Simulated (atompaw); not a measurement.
**How the radius of the local potential shapes a PAW (atompaw) potential for Mn**

One potential is built and tested. Then the radius of the local potential is changed, to learn what it costs or gains.

Program: atompaw 4.2.0.5. Reference atom: PBE, scalar-relativistic, spherical and spin-unpolarised. All values are calculated.

1 further run of the same task is left out (it didn't finish).

## (1) The atom and the settings

Typed settings, in words:

* element: manganese (Mn, Z = 25)
* type: PAW
* frozen core: [Ne]
* valence charge: 15
* reference configuration: 3s2 3p6 3d5 4s1.5 4p0 (charge +0.5)
* partial waves: 3s (bound): rc 1.15 bohr; 4s (bound): rc 1.30 bohr; 3p (bound): rc 1.60 bohr; 4p (bound, empty): rc 2.25 bohr; 3d (bound): rc 2.25 bohr; 3d channel at -0.35 Ry: rc 2.25 bohr
* local potential: troulliermartins scheme with l = 3 at 0 Ry, radius 1.26 bohr
* core correction: smooth core density matched at 1.55 bohr
* augmentation charge: sinc compensation charge, radius 2.05 bohr; PAW radius 2.25 bohr; waves and projectors: custom polynom vanderbiltortho

An earlier all-electron run gives the scale for the radii.

All-electron outer shells of the reference configuration (PBE, scalar-relativistic, ld1.x):

```csv
shell,level (eV),outermost node (bohr),outermost maximum (bohr)
2s,-747.82,0.08,0.23
2p,-634.06,–,0.19
3s,-89.80,0.34,0.74
3p,-58.52,0.31,0.75
3d,-10.66,–,0.76
4s,-8.38,1.05,2.44
4p,-4.14,1.15,3.14
```

## (2) The first potential

Input file Mn.input:

```
Mn 25
GGA-PBE scalarrelativistic loggrid 1500 logderivrange -9 5 351
4 4 3 0 0 0
4 0 1.5
4 1 0
3 2 5
0 0 0
c
c
v
v
c
v
v
v
2
2.25 2.05 1.26 1.55
n
n
y
-0.35
n
custom polynom vanderbiltortho sinc
3 0 troulliermartins
1.15
1.30
1.60
2.25
2.25
2.25
PWSCFOUT
UPFDX 0.0125d0 UPFXMIN -7.d0 UPFZMESH 25.d0
END
```

On the command line:

```
$ atompaw < Mn.input > Mn.log
```

The output, the file Mn (summary file):

```text
 Completed calculations for Mn (AE)

 Exchange-correlation type: GGA, Perdew-Burke-Ernzerhof

 Radial integration grid is logarithmic 
 r0 =   3.3078265E-04 h =   8.2695663E-03   n =      1500 rmax =   8.0000000E+01

 Scalar relativistic calculation

 AEatom converged in  29 iterations
   nz     =  25.00
   delta  =       6.569559679736E-17

 All Electron Orbital energies:         
  n  l      occupancy      energy
  1  0      2.0000000E+00 -4.7285339E+02
  2  0      2.0000000E+00 -5.4963482E+01
  3  0      2.0000000E+00 -6.6003405E+00
  4  0      1.5000000E+00 -6.1590173E-01
  2  1      6.0000000E+00 -4.6602805E+01
  3  1      6.0000000E+00 -4.3013715E+00
  4  1      0.0000000E+00 -3.0421115E-01
  3  2      5.0000000E+00 -7.8362213E-01

 Total energy
   Total                    :    -2316.34455580208351

 ---
 Completed calculations for Mn (SC)

 Exchange-correlation type: GGA, Perdew-Burke-Ernzerhof

 Radial integration grid is logarithmic 
 r0 =   3.3078265E-04 h =   8.2695663E-03   n =      1500 rmax =   8.0000000E+01

 Scalar relativistic calculation

 SCatom converged in   2 iterations
   nz     =  25.00
   delta  =       1.050555662792E-17

 Valence Electron Orbital energies:         
  n  l      occupancy      energy
   3  0      2.0000000E+00 -6.6003405E+00
   4  0      1.5000000E+00 -6.1590173E-01
   3  1      6.0000000E+00 -4.3013715E+00
   4  1      0.0000000E+00 -3.0421115E-01
   3  2      5.0000000E+00 -7.8362213E-01

 Total energy
   Total                    :    -2316.34455580348822
   Valence                  :     -285.58736160250027

 PAW parameters: 
       lmax =            2
         rc =    2.2652875454899202     
        irc =         1069
   rc_shape =    2.0512547385661501     
    rc_vloc =    1.2696199118619673     
    rc_core =    1.5612790494583408     
   Vloc: Norm-conserving Troullier-Martins with l= 3;e=   0.0000E+00
   Projector type: polynomial pseudization + Vanderbilt ortho.
   Sinc^2 compensation charge shape zeroed at   2.0513E+00

 Number of basis functions     6
 No.   n  nodes  l      Energy         Cp coeff         Occ
  1    3    2    0   -0.6600341E+01  0.5234988E+01  0.2000000E+01
  2    4    3    0   -0.6159017E+00  0.5836936E+02  0.1500000E+01
  3    3    1    1   -0.4301372E+01  0.1384373E+01  0.6000000E+01
  4    4    2    1   -0.3042111E+00  0.3903576E+01  0.0000000E+00
  5    3    0    2   -0.7836221E+00 -0.3820698E+02  0.5000000E+01
  6  999    1    2   -0.3500000E+00 -0.2289849E+01  0.0000000E+00

 Eigenvalues of overlap operator (in the basis of projectors):
    1        4.60562872E-01
    2        5.68433287E-01
    3        9.46220217E-01
    4        2.62035557E+02
    5        9.13260789E+03
    6        4.25459393E+04

 Orbital leakage outside PAW augmentation regions
   orb  is_core?  %out_of_sphere
   1 0    T           0.00
   2 0    T           0.00
   3 0    F           0.12
   4 0    F          71.11
   2 1    T           0.00
   3 1    F           0.43
   4 1    F          88.01
   3 2    F           8.01

 Summary of PAW energies
   Total valence energy     :   -285.58736488559941
   Smooth energy            :    -25.45925813150215
   One center               :   -260.12810675409725
   Smooth kinetic           :     35.59612291188539
   Vloc energy              :    -52.70520786458492
   Smooth exch-corr         :    -11.17966262042622
   One-center xc            :    -92.48949104771789
```

Wall time 2.8 s (1 thread, shared host).

Partial waves on a coarse radial grid (AE all-electron, PS pseudo):

```tsv
r (bohr)	4s AE	4s PS	3d AE	3d PS
0.087	0.0220	-0.0879	0.0425	0.0004
0.173	0.1699	-0.1686	0.1872	0.0028
0.260	0.1179	-0.2384	0.3757	0.0094
0.346	-0.0207	-0.2909	0.5507	0.0216
0.433	-0.1561	-0.3238	0.6922	0.0408
0.519	-0.2460	-0.3342	0.7922	0.0672
0.606	-0.2848	-0.3222	0.8556	0.1014
0.692	-0.2778	-0.2893	0.8866	0.1421
0.779	-0.2365	-0.2374	0.8931	0.1888
0.865	-0.1731	-0.1714	0.8818	0.2388
0.952	-0.0957	-0.0944	0.8581	0.2910
1.038	-0.0133	-0.0128	0.8268	0.3418
1.125	0.0707	0.0708	0.7903	0.3900
1.212	0.1521	0.1521	0.7513	0.4326
1.298	0.2276	0.2276	0.7117	0.4672
1.385	0.2977	0.2977	0.6718	0.4930
1.471	0.3601	0.3601	0.6331	0.5087
1.558	0.4159	0.4159	0.5953	0.5144
1.644	0.4641	0.4641	0.5595	0.5106
1.731	0.5060	0.5060	0.5249	0.4984
1.817	0.5409	0.5409	0.4926	0.4799
1.904	0.5701	0.5701	0.4616	0.4567
1.990	0.5935	0.5935	0.4328	0.4314
2.077	0.6120	0.6120	0.4054	0.4052
2.163	0.6256	0.6256	0.3799	0.3799
2.250	0.6352	0.6352	0.3557	0.3557
```

## (3) Scattering by logarithmic derivatives

Taken from the files of the generation run. The phase is arctan(r·u′/u) with u = r·R, unwrapped, with energies in Ry. A pole is an energy at which the radial function vanishes at the test radius. The pseudo phase is shifted by a multiple of π to meet the all-electron one at the reference energy. Levels narrower than the energy grid can be missing from the poles. The last column is the largest difference on the grid between −1 and +1 Ry.

| channel | radius (bohr) | reference (Ry) | poles AE | poles PS | window around the reference with phases within 0.05 rad (Ry) | largest difference near zero (rad) |
| --- | --- | --- | --- | --- | --- | --- |
| s | 2.27 | -0.62 | -6.57, 2.78 | -6.57, 2.77 | the whole range | 0.000 |
| p | 2.27 | -0.30 | -4.24, 3.91 | -4.24, 2.53 | below 0.6 | 0.062 |
| d | 2.27 | -0.78 | -0.51 | -0.51 | the whole range | 0.001 |

Phases (rad) along the scan:

```tsv
E (Ry)	p AE	p PS	s AE	s PS
-9.00	1.414	1.413	1.408	1.408
-8.52	1.409	1.408	1.402	1.402
-8.04	1.403	1.402	1.394	1.394
-7.56	1.396	1.395	1.384	1.384
-7.08	1.389	1.388	1.366	1.366
-6.60	1.380	1.379	-1.387	-1.387
-6.12	1.369	1.368	-1.752	-1.752
-5.64	1.355	1.353	-1.772	-1.772
-5.16	1.333	1.331	-1.788	-1.788
-4.68	1.273	1.270	-1.805	-1.805
-4.20	-1.631	-1.632	-1.824	-1.824
-3.72	-1.775	-1.777	-1.848	-1.848
-3.24	-1.813	-1.815	-1.878	-1.878
-2.76	-1.845	-1.848	-1.919	-1.919
-2.28	-1.882	-1.885	-1.978	-1.978
-1.80	-1.930	-1.933	-2.071	-2.071
-1.32	-1.998	-2.000	-2.235	-2.235
-0.84	-2.106	-2.107	-2.580	-2.580
-0.36	-2.301	-2.301	-3.296	-3.296
0.12	-2.711	-2.717	-3.994	-3.994
0.60	-3.454	-3.498	-4.328	-4.328
1.08	-4.055	-4.124	-4.490	-4.490
1.56	-4.341	-4.421	-4.583	-4.583
2.04	-4.487	-4.585	-4.646	-4.646
2.52	-4.575	-4.710	-4.692	-4.692
3.00	-4.635	-4.851	-4.729	-4.729
3.48	-4.679	-5.154	-4.762	-4.762
3.96	-4.716	-6.510	-4.793	-4.793
4.44	-4.748	-7.408	-4.825	-4.825
4.92	-4.777	-7.608	-4.860	-4.860
```

## (4) Plane-wave convergence, by spherical Bessel functions

A separate test, outside the generator: the pseudo-atom's Hamiltonian at the reference potential is diagonalised in spherical Bessel functions j_l(qr) that vanish at 20 bohr, with q² up to the cutoff.

All-electron valence levels (Ry): 3s -6.6003, 4s -0.6159, 3p -4.3014, 4p -0.3042, 3d -0.7836. The lowest levels of each channel (Ry) by cutoff; the last column sums, over occupied levels, occupation times the distance from the level at 400 Ry. A positive value at high cutoff is not a bound level.

```tsv
cutoff (Ry)	s #1	s #2	p #1	p #2	d #1	f #1	Σ f·Δε (mRy)
8	-5.7604	-0.5225	-0.3060	-0.0484	-0.3520	0.0319	27950.4
15	-6.4318	-0.5956	-3.5781	-0.3041	-0.7734	0.0318	4758.0
25	-6.5910	-0.6149	-4.2917	-0.3042	-0.7826	0.0318	83.1
40	-6.5999	-0.6158	-4.2995	-0.3042	-0.7836	0.0318	12.5
45	-6.5999	-0.6158	-4.3004	-0.3042	-0.7836	0.0318	6.9
55	-6.6002	-0.6159	-4.3011	-0.3042	-0.7836	0.0318	1.7
60	-6.6003	-0.6159	-4.3012	-0.3042	-0.7836	0.0318	0.9
80	-6.6003	-0.6159	-4.3013	-0.3042	-0.7836	0.0318	0.4
400	-6.6003	-0.6159	-4.3014	-0.3042	-0.7836	0.0318	0.0
```

The sum stays within 10 mRy from 45 Ry and within 1 mRy from 60 Ry. The sum leaves out empty levels, which can need more. Ghost test: no level below the all-electron spectrum of its channel (s, p, d, f tested).

## (5) Changed: radius of the local potential (bohr) = 1.38

Mn.input: that of step 2 with these lines changed.

```diff
@@ -16,3 +16,3 @@
 2
-2.25 2.05 1.26 1.55
+2.25 2.05 1.38 1.55
 n
```

On the command line:

```
$ atompaw < Mn.input > Mn.log
```

Output in the file Mn (summary file):

```text
 Completed calculations for Mn (AE)

 Exchange-correlation type: GGA, Perdew-Burke-Ernzerhof

 Radial integration grid is logarithmic 
 r0 =   3.3078265E-04 h =   8.2695663E-03   n =      1500 rmax =   8.0000000E+01

 Scalar relativistic calculation

 AEatom converged in  29 iterations
   nz     =  25.00
   delta  =       6.569559679736E-17

[... all-electron levels as in step 2 ...]

 Total energy
   Total                    :    -2316.34455580208351

 ---
 Completed calculations for Mn (SC)

 Exchange-correlation type: GGA, Perdew-Burke-Ernzerhof

 Radial integration grid is logarithmic 
 r0 =   3.3078265E-04 h =   8.2695663E-03   n =      1500 rmax =   8.0000000E+01

 Scalar relativistic calculation

 SCatom converged in   2 iterations
   nz     =  25.00
   delta  =       1.050555662792E-17

 Valence Electron Orbital energies:         
  n  l      occupancy      energy
   3  0      2.0000000E+00 -6.6003405E+00
   4  0      1.5000000E+00 -6.1590173E-01
   3  1      6.0000000E+00 -4.3013715E+00
   4  1      0.0000000E+00 -3.0421115E-01
   3  2      5.0000000E+00 -7.8362213E-01

 Total energy
   Total                    :    -2316.34455580348822
   Valence                  :     -285.58736160250027

 PAW parameters: 
       lmax =            2
         rc =    2.2652875454899202     
        irc =         1069
   rc_shape =    2.0512547385661501     
    rc_vloc =    1.3905584875079955     
    rc_core =    1.5612790494583408     
   Vloc: Norm-conserving Troullier-Martins with l= 3;e=   0.0000E+00
   Projector type: polynomial pseudization + Vanderbilt ortho.
   Sinc^2 compensation charge shape zeroed at   2.0513E+00

 Number of basis functions     6
 No.   n  nodes  l      Energy         Cp coeff         Occ
  1    3    2    0   -0.6600341E+01  0.4561162E+01  0.2000000E+01
  2    4    3    0   -0.6159017E+00  0.4987801E+02  0.1500000E+01
  3    3    1    1   -0.4301372E+01  0.1907310E+01  0.6000000E+01
  4    4    2    1   -0.3042111E+00  0.1327233E+01  0.0000000E+00
  5    3    0    2   -0.7836221E+00 -0.3837836E+02  0.5000000E+01
  6  999    1    2   -0.3500000E+00 -0.2298089E+01  0.0000000E+00

 Eigenvalues of overlap operator (in the basis of projectors):
    1        4.66251356E-01
    2        5.60129142E-01
    3        9.42621242E-01
    4        2.15732948E+02
    5        7.84786753E+03
    6        5.65468492E+04

 Orbital leakage outside PAW augmentation regions
   orb  is_core?  %out_of_sphere
   1 0    T           0.00
   2 0    T           0.00
   3 0    F           0.12
   4 0    F          71.11
   2 1    T           0.00
   3 1    F           0.43
   4 1    F          88.01
   3 2    F           8.01

 Summary of PAW energies
   Total valence energy     :   -285.58736368207707
   Smooth energy            :    -20.37416496216705
   One center               :   -265.21319871991000
   Smooth kinetic           :     35.59612291188539
   Vloc energy              :    -47.62011469524982
   Smooth exch-corr         :    -11.17966262042622
   One-center xc            :    -92.48949104771789
```

It took 2.8 s on 1 thread, shared host.

Compared with the first run, the loose cutoff stays at 45 Ry and there is no bound ghost.

## (6) Changed: radius of the local potential (bohr) = 1.8

Mn.input: that of step 5 with these lines changed.

```diff
@@ -16,3 +16,3 @@
 2
-2.25 2.05 1.38 1.55
+2.25 2.05 1.80 1.55
 n
```

On the command line:

```
$ atompaw < Mn.input > Mn.log
```

Output in the file Mn (summary file):

```text
 Completed calculations for Mn (AE)

 Exchange-correlation type: GGA, Perdew-Burke-Ernzerhof

 Radial integration grid is logarithmic 
 r0 =   3.3078265E-04 h =   8.2695663E-03   n =      1500 rmax =   8.0000000E+01

 Scalar relativistic calculation

 AEatom converged in  29 iterations
   nz     =  25.00
   delta  =       6.569559679736E-17

[... all-electron levels as in step 2 ...]

 Total energy
   Total                    :    -2316.34455580208351

 ---
 Completed calculations for Mn (SC)

 Exchange-correlation type: GGA, Perdew-Burke-Ernzerhof

 Radial integration grid is logarithmic 
 r0 =   3.3078265E-04 h =   8.2695663E-03   n =      1500 rmax =   8.0000000E+01

 Scalar relativistic calculation

 SCatom converged in   2 iterations
   nz     =  25.00
   delta  =       1.050555662792E-17

 Valence Electron Orbital energies:         
  n  l      occupancy      energy
   3  0      2.0000000E+00 -6.6003405E+00
   4  0      1.5000000E+00 -6.1590173E-01
   3  1      6.0000000E+00 -4.3013715E+00
   4  1      0.0000000E+00 -3.0421115E-01
   3  2      5.0000000E+00 -7.8362213E-01

 Total energy
   Total                    :    -2316.34455580348822
   Valence                  :     -285.58736160250027

 PAW parameters: 
       lmax =            2
         rc =    2.2652875454899202     
        irc =         1069
   rc_shape =    2.0512547385661501     
    rc_vloc =    1.8119196852640607     
    rc_core =    1.5612790494583408     
   Vloc: Norm-conserving Troullier-Martins with l= 3;e=   0.0000E+00
   Projector type: polynomial pseudization + Vanderbilt ortho.
   Sinc^2 compensation charge shape zeroed at   2.0513E+00

 Number of basis functions     6
 No.   n  nodes  l      Energy         Cp coeff         Occ
  1    3    2    0   -0.6600341E+01  0.3500504E+01  0.2000000E+01
  2    4    3    0   -0.6159017E+00  0.2058690E+02  0.1500000E+01
  3    3    1    1   -0.4301372E+01 -0.2757288E+01  0.6000000E+01
  4    4    2    1   -0.3042111E+00  0.2502372E+02  0.0000000E+00
  5    3    0    2   -0.7836221E+00 -0.4191601E+02  0.5000000E+01
  6  999    1    2   -0.3500000E+00 -0.2482471E+01  0.0000000E+00

 Eigenvalues of overlap operator (in the basis of projectors):
    1        5.10880103E-01
    2        5.42310231E-01
    3        1.18320717E+00
    4        6.48531562E+01
    5        6.98574481E+02
    6        3.24606074E+03

 Orbital leakage outside PAW augmentation regions
   orb  is_core?  %out_of_sphere
   1 0    T           0.00
   2 0    T           0.00
   3 0    F           0.12
   4 0    F          71.11
   2 1    T           0.00
   3 1    F           0.43
   4 1    F          88.01
   3 2    F           8.01

 Summary of PAW energies
   Total valence energy     :   -285.58689795604346
   Smooth energy            :     -2.68139835359534
   One center               :   -282.90549960244812
   Smooth kinetic           :     35.59612291188539
   Vloc energy              :    -29.92734808667811
   Smooth exch-corr         :    -11.17966262042622
   One-center xc            :    -92.48949104771789
```

Run time: 2.8 s. Hardware: 1 thread, shared host.

With this change the loose cutoff stays at 45 Ry, there is no bound ghost and the phase difference near zero goes from 0.06 to 0.02 rad.

## (7) Comparison

Cutoffs, loose and tight: the cutoffs (Ry, on a coarse ladder) from which the occupation-weighted sum of valence levels, in a spherical-Bessel basis at the reference potential, stays within 10 and 1 mRy of its value at 400 Ry; empty and scattering waves don't count. The number of plane waves in a given cell goes as the cutoff to the power 3/2; it is given for the loose cutoff, relative to the first potential. The phase difference is the largest within 1 Ry of zero, over the channels with partial waves.

| radius of the local potential (bohr) | outcome | cutoff, loose | cutoff, tight | plane waves, relative | bound ghosts | phase difference near zero (rad) | lowest overlap eigenvalue (Bessel basis) |
| --- | --- | --- | --- | --- | --- | --- | --- |
| 1.26 (first) | generated | 45 Ry | 60 Ry | 1.00 | none | 0.062 | 0.406 |
| 1.38 | generated | 45 Ry | 60 Ry | 1.00 | none | 0.068 | 0.428 |
| 1.8 | generated | 45 Ry | 60 Ry | 1.00 | none | 0.019 | 0.532 |

What this shows: The loose cutoff is 45 Ry at 1.26, 45 Ry at 1.38 and 45 Ry at 1.8.

The first potential by itself. By its cutoff, 45 Ry for the looser tolerance, it is of middling hardness. The slowest occupied level is 3p: taken alone it needs 45 Ry to come within 1 mRy, against 35 Ry for 3s. No bound ghost shows below the valence levels. Near zero energy the largest phase difference among the channels read is 0.06 rad, in the p channel.
